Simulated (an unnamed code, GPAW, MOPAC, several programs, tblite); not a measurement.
# Many methods on one cell: CrSSe (Janus 2H monolayer)

CrSSe as a Janus 2H monolayer, relaxed with r2SCAN in the unnamed code, was computed with several methods. The sheet's in-plane cell has a = 3.125 Å, b = 3.125 Å (γ = 120.0°), and its outermost atoms lie 3.01 Å apart along the normal. Around Cr lie 3 S at 2.29 Å and 3 Se at 2.41 Å; around S lie 3 Cr at 2.29 Å; around Se lie 3 Cr at 2.41 Å. No spin polarisation and no zero-point or thermal motion; the cell was built from a prototype and may be hypothetical.

```
Cr S Se
1.0
     3.12455    0.00000    0.00000
    -1.56227    2.70594    0.00000
     0.00000    0.00000   30.25767
Cr S Se
1 1 1
Cartesian
  0.0000 1.8040 9.0593
  1.5623 0.9020 10.4742
  1.5623 0.9020 7.4665
```
The sheet repeats along a and b alone.

Gaps and times are for a single point on this cell. Times are rough, from shared hosts (Arm Neoverse V1), and each method has its own mesh and cell size. A dagger marks a closed or tiny gap in a crystal that DFT finds insulating: a failure of the method or a wrong SCF state. PM7 (MOPAC) and PM6 (MOPAC): levels, charges or heat of formation failed a check of plausibility, so no values are given. PM6 (MOPAC), PM7 (MOPAC), GFN1-xTB (tblite), GFN2-xTB (tblite) treat a cluster of cells at its zone centre, which samples few k points: where these miss a band edge, the gap comes out too large for that reason alone. Gaps from k meshes are read at a limited set of points (mesh, symmetry points, PBE's band edges), so each method's own least gap may be somewhat smaller. xTB and the PM methods were fitted mostly to molecules, and can miss a solid's gap by electronvolts. Minimal bases can be far off for gaps. The open d shell was run without spin, which may not be the ground state of these methods, hybrids least of all. GLLB-SC's gap includes the derivative discontinuity. d marks a direct gap, i an indirect one (no mark: not told apart), a dash a value that wasn't computed or didn't pass its checks.

```json
{"method": "GFN1-xTB (tblite)", "kind": "tight binding", "gap (eV)": "0.28", "atoms computed": "48"}
{"method": "PM7 (MOPAC)", "kind": "semi-empirical", "gap (eV)": "–", "atoms computed": "48"}
{"method": "light PBE (260 eV and a coarse mesh)", "kind": "light plane-wave", "gap (eV)": "0.72 i", "atoms computed": "3", "processor time": "4.4 s"}
{"method": "GFN2-xTB (tblite)", "kind": "tight binding", "gap (eV)": "0.00†", "atoms computed": "48"}
{"method": "PBE/single zeta (GPAW)", "kind": "small basis", "gap (eV)": "0.38 i", "atoms computed": "3"}
{"method": "PBE", "kind": "semilocal", "gap (eV)": "0.78 i", "atoms computed": "3", "processor time": "15 s"}
{"method": "PM6 (MOPAC)", "kind": "semi-empirical", "gap (eV)": "–", "atoms computed": "48"}
{"method": "r2SCAN", "kind": "semilocal", "gap (eV)": "0.82 i", "atoms computed": "3", "processor time": "37 s"}
{"method": "GLLB-SC (GPAW)", "kind": "model potential", "gap (eV)": "1.06", "atoms computed": "3"}
```

Spin-orbit coupling is left out.
